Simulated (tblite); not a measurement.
# GaHIF (SMILES [F][GaH][I]) at GFN1-xTB

What is the vertical ionisation energy of GaHIF at GFN1-xTB? 

Program for the calculation: tblite 0.8.0.

15 further runs of the same task are left out: 15 set aside as unsound or not needed.

### Step 1. The system as given

The species is GaHIF (4 atoms), meant as a singlet with charge 0. SMILES: `[F][GaH][I]`. Geometry: relaxed at PBE0-D4/def2-TZVP.

Bond lengths: F1–Ga2 1.748 Å, Ga2–I3 2.462 Å, Ga2–H4 1.548 Å. Angles: F1–Ga2–I3 114.0°, F1–Ga2–H4 119.0°, I3–Ga2–H4 127.0°.

### Step 2. Energy and forces at GFN1-xTB

Input file start.xyz:

```xyz
4

F     -1.745900    -0.057000    -0.107000
Ga    -0.015000     0.185400    -0.099800
I      1.256900    -1.693200     0.856300
H      0.559500     1.504400    -0.669900
```

Input file job.py:

```python
import json
import numpy as np
from tblite.interface import Calculator
from tblite.interface import symbols_to_numbers

symbols = list(map(str, np.loadtxt("start.xyz", skiprows=2, usecols=0, dtype=str, ndmin=1)))
numbers = np.array(symbols_to_numbers(symbols))
positions = np.loadtxt("start.xyz", skiprows=2, usecols=(1, 2, 3), ndmin=2) / 0.529177210903

calculator = Calculator("GFN1-xTB", numbers, positions, charge=0, uhf=0)
calculator.set("accuracy", 0.1)
calculator.add("spin-polarization", 1.0)
res = calculator.singlepoint()

print(f"Energy: {res.get('energy') * 627.5095:.8f} kcal/mol")
eps = np.atleast_2d(res.get("orbital-energies")) * 27.211386
occ = np.atleast_2d(res.get("orbital-occupations"))
filled = occ.sum(axis=0) if eps.shape[0] == 1 else occ[0]
homo = np.nonzero(filled > 0.5)[0].max()
print(f"HOMO {eps[0, homo]:.4f} eV")
if homo + 1 < eps.shape[1]:
    print(f"LUMO {eps[0, homo + 1]:.4f} eV, gap {eps[0, homo + 1] - eps[0, homo]:.4f} eV")
mu = res.get("dipole") * 2.541746
print(f"Dipole moment: {np.linalg.norm(mu):.4f} D, components " + " ".join(f"{c:.4f}" for c in mu))
q = res.get("charges")
g = res.get("gradient")
print("atom     charge      dE/dx        dE/dy        dE/dz   (Eh/bohr)")
for i, s in enumerate(symbols):
    print(f"{s:<2}{i + 1:<3} {q[i]:9.4f} {g[i, 0]:12.7f} {g[i, 1]:12.7f} {g[i, 2]:12.7f}")
print(f"gradient norm {np.linalg.norm(g):.6f} Eh/bohr")
out = {k: np.asarray(res.get(k)).tolist() for k in ("energy", "gradient", "charges", "dipole", "orbital-energies", "orbital-occupations")}
out.update(symbols=symbols, positions=(positions * 0.529177210903).tolist())
json.dump(out, open("results.json", "w"))
```

On the command line:

```sh
$ python job.py
```

The log of the run:

```text
------------------------------------------------------------
  cycle        total energy    energy error   density error
------------------------------------------------------------
      1     -11.00892984638  -1.1035479E+01   2.9888407E-01
      2     -11.06219634659  -5.3266500E-02   1.5327442E-01
      3     -11.06114588487   1.0504617E-03   6.1519060E-02
      4     -11.06760083405  -6.4549492E-03   2.8453148E-02
      5     -11.06790201856  -3.0118451E-04   9.3728390E-03
      6     -11.06810335029  -2.0133173E-04   1.9655908E-03
      7     -11.06811221453  -8.8642363E-06   6.1899677E-04
      8     -11.06811299038  -7.7585778E-07   1.9791482E-04
      9     -11.06811308128  -9.0891373E-08   2.9895223E-06
     10     -11.06811308129  -1.6886048E-11   1.1441369E-06
------------------------------------------------------------

 total:                                   0.004 sec
Energy: -6945.34610559 kcal/mol
HOMO -12.1124 eV
LUMO -6.2745 eV, gap 5.8379 eV
Dipole moment: 2.4958 D, components 2.1458 1.2068 -0.4102
atom     charge      dE/dx        dE/dy        dE/dz   (Eh/bohr)
F 1     -0.3745   -0.0092347   -0.0015754    0.0000924
Ga2      0.4368    0.0105499   -0.0205262    0.0102140
I 3      0.0110   -0.0079787    0.0151883   -0.0075707
H 4     -0.0733    0.0066635    0.0069133   -0.0027357
gradient norm 0.034294 Eh/bohr
```

Run time: 0.18 s. Hardware: 1 thread of Intel Xeon at 2.70GHz, shared host.

### Step 3. The doublet cation at the same level

Input file geom.xyz:

```xyz
4

F     -1.745900    -0.057000    -0.107000
Ga    -0.015000     0.185400    -0.099800
I      1.256900    -1.693200     0.856300
H      0.559500     1.504400    -0.669900
```

Input file script.py:

```python
import json
import numpy as np
from ase.io import read
from tblite.ase import TBLite
from ase.units import Debye

molecule = read("geom.xyz")
start = molecule.get_positions()

molecule.calc = TBLite(
    method="GFN1-xTB",
    charge=1,
    multiplicity=2,
    accuracy=0.1,
    spin_polarization=1.0,
)
print(f"E: {molecule.get_potential_energy():.6f} eV")
print(f"Dipole: {np.linalg.norm(molecule.get_dipole_moment()) / Debye:.4f} D")
for a, q in zip(molecule, molecule.get_charges()):
    print(f"{a.symbol}{a.index + 1} {q:+.4f}")
print("Forces (eV/angstrom):")
for a, F in zip(molecule, molecule.get_forces()):
    print(f"{a.symbol:<2} {F[0]:11.6f} {F[1]:11.6f} {F[2]:11.6f}")
json.dump(dict(energy=molecule.get_potential_energy(), forces=molecule.get_forces().tolist(), dipole=molecule.get_dipole_moment().tolist(), charges=molecule.get_charges().tolist(),
               symbols=molecule.get_chemical_symbols(), start=start.tolist(), final=molecule.positions.tolist()), open("results.json", "w"))
```

On the command line:

```sh
$ python script.py
```

The log of the run:

```text
------------------------------------------------------------
  cycle        total energy    energy error   density error
------------------------------------------------------------
      1     -10.26759298362  -1.0294142E+01   4.2367455E-01
      2     -10.40090465579  -1.3331167E-01   2.3925207E-01
      3     -10.40741128180  -6.5066260E-03   2.3221634E-01
      4     -10.44149514935  -3.4083868E-02   1.6673716E-01
      5     -10.49271208452  -5.1216935E-02   8.6387883E-02
      6     -10.49524036387  -2.5282794E-03   5.3829621E-02
      7     -10.49737081920  -2.1304553E-03   5.3029557E-02
      8     -10.50123818425  -3.8673650E-03   2.0066789E-02
      9     -10.50183162789  -5.9344365E-04   4.8576078E-03
     10     -10.50177071254   6.0915359E-05   6.5235306E-03
     11     -10.50185361845  -8.2905914E-05   6.2625011E-04
     12     -10.50185373606  -1.1761444E-07   5.4912753E-04
     13     -10.50185428095  -5.4488896E-07   1.4430283E-04
     14     -10.50185431231  -3.1360049E-08   3.7669111E-05
     15     -10.50185431463  -2.3188989E-09   1.1347288E-05
     16     -10.50185431482  -1.8751223E-10   1.9066507E-06
------------------------------------------------------------

 total:                                   0.006 sec
E: -285.770012 eV
Dipole: 4.0708 D
F1 -0.2228
Ga2 +0.7281
I3 +0.3083
H4 +0.1864
Forces (eV/angstrom):
F     0.915502    0.363657   -0.105046
Ga   -1.326745    0.313561   -0.236330
I     0.547112   -0.588497    0.309744
H    -0.135869   -0.088722    0.031632
```

It took 0.82 s on 1 thread of Intel Xeon at 2.70GHz, shared host.

### Step 4. What came out

At GFN1-xTB:

| quantity | value |
| --- | --- |
| singlet GaHIF: total energy | -11.06811 Eh |
| singlet GaHIF: dipole moment | 2.50 D |
| singlet GaHIF: HOMO energy | -12.11 eV |
| singlet GaHIF: LUMO energy | -6.27 eV |
| singlet GaHIF: HOMO–LUMO gap | 5.84 eV |
| singlet GaHIF: largest force on an atom | 1.298 eV/Å |
| doublet cation: total energy | -10.50185 Eh |
| doublet cation: largest force on an atom | 1.384 eV/Å |
| vertical ionisation energy (to the doublet cation) | 15.409 eV |

The vertical ionisation energy comes to 15.41 eV (355 kcal/mol). The largest force (singlet GaHIF) is 1.30 eV/Å: the shape isn't a stationary point for this species at this level. xTB total energies overstate such differences by several eV unless an empirical shift is taken off; none is applied here. Mulliken charges (singlet GaHIF) run from -0.37 on F1 to +0.44 on Ga2. Mulliken charges (doublet cation) run from -0.22 on F1 to +0.73 on Ga2.
